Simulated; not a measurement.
# CdTe: the cost of one run

Computed with an electronic-structure code (DFT PBE+D3(BJ), scalar-relativistic, plane waves, PAW, unless a step's input says otherwise).

31 further runs of the same task are left out: 1 that didn't finish, 30 set aside as unsound or not needed. Runs told in other sessions of the task aren't counted.

## (1) The starting structure

Symmetry: P3m1, No. 156, trigonal system. The conventional cell has a = 4.329 Å, b = 4.329 Å, c = 28.000 Å, α = 90.00°, β = 90.00°, γ = 120.00°. Around Cd (site symmetry 3m) lie 3 Te at 2.50 Å. Te (site symmetry 3m) is surrounded by 3 Cd at 2.50 Å.

As a file:

```cif
data_structure
_symmetry_space_group_name_H-M 'P3m1'
_symmetry_Int_Tables_number 156
_cell_length_a 4.3290
_cell_length_b 4.3290
_cell_length_c 28.0000
_cell_angle_alpha 90.000
_cell_angle_beta 90.000
_cell_angle_gamma 120.000
_cell_volume 454.43
loop_
_atom_site_label
_atom_site_type_symbol
_atom_site_symmetry_multiplicity
_atom_site_Wyckoff_symbol
_atom_site_fract_x
_atom_site_fract_y
_atom_site_fract_z
_atom_site_occupancy
Cd1 Cd 1 b 0.33333 0.66667 0.50255 1
Te1 Te 1 c 0.66667 0.33333 0.49745 1
```

This is the geometry of the first run shown, built on a cell relaxed beforehand with the same method.

## (2) What is varied

Atoms count from 1 in the order of the input.

The lattice constant and the buckling of a sheet are varied, nothing relaxed.

- lattice constant a of the sheet (both vectors scaled alike): 8 values from 4.33 to 4.96 Å
- buckling: height of Cd1 above Te2: 8 values from 0.000 to 1.000 Å

Nothing else is relaxed. Points are written as (first, second).

## (3) The run at (4.33 Å, 0.143 Å)

Along c the cell is not periodic, so the sheet has no images above or below.

input.yaml

```yaml
crystal:
  lattice:
    - [4.329, 0.0, 0.0]
    - [-2.1645, 3.749023973, 0.0]
    - [0.0, 0.0, 28.0]
  atoms:
    - { symbol: Cd, position: [0.3333333333, 0.6666666667, 0.5025535714] }
    - { symbol: Te, position: [0.6666666667, 0.3333333333, 0.4974464286] }
  periodic: [true, true, false]
basis:
  ecutwfc: 420
kpoints:
  mp_grid: { grid: [9, 9, 1] }
hamiltonian:
  xc: pbe
  pseudopotentials: { kind: paw, paw: { folder: soft_1 } }
  dispersion: d3bj
scf:
  occupations: { method: gaussian, width: 0.02 }
output:
  forces: true
  stress: true
  eigenvalues: true
```

Run with:

```sh
$ dft run input.yaml --threads 1 --pin off --max-ram 3072MiB --backend cpu --events-out ev --progress --plain --runs-dir out
```

Q: Estimate wall time and peak memory on 1 thread of Arm Neoverse V1, shared host.

About 15 s, with a peak of 0.51 GiB.
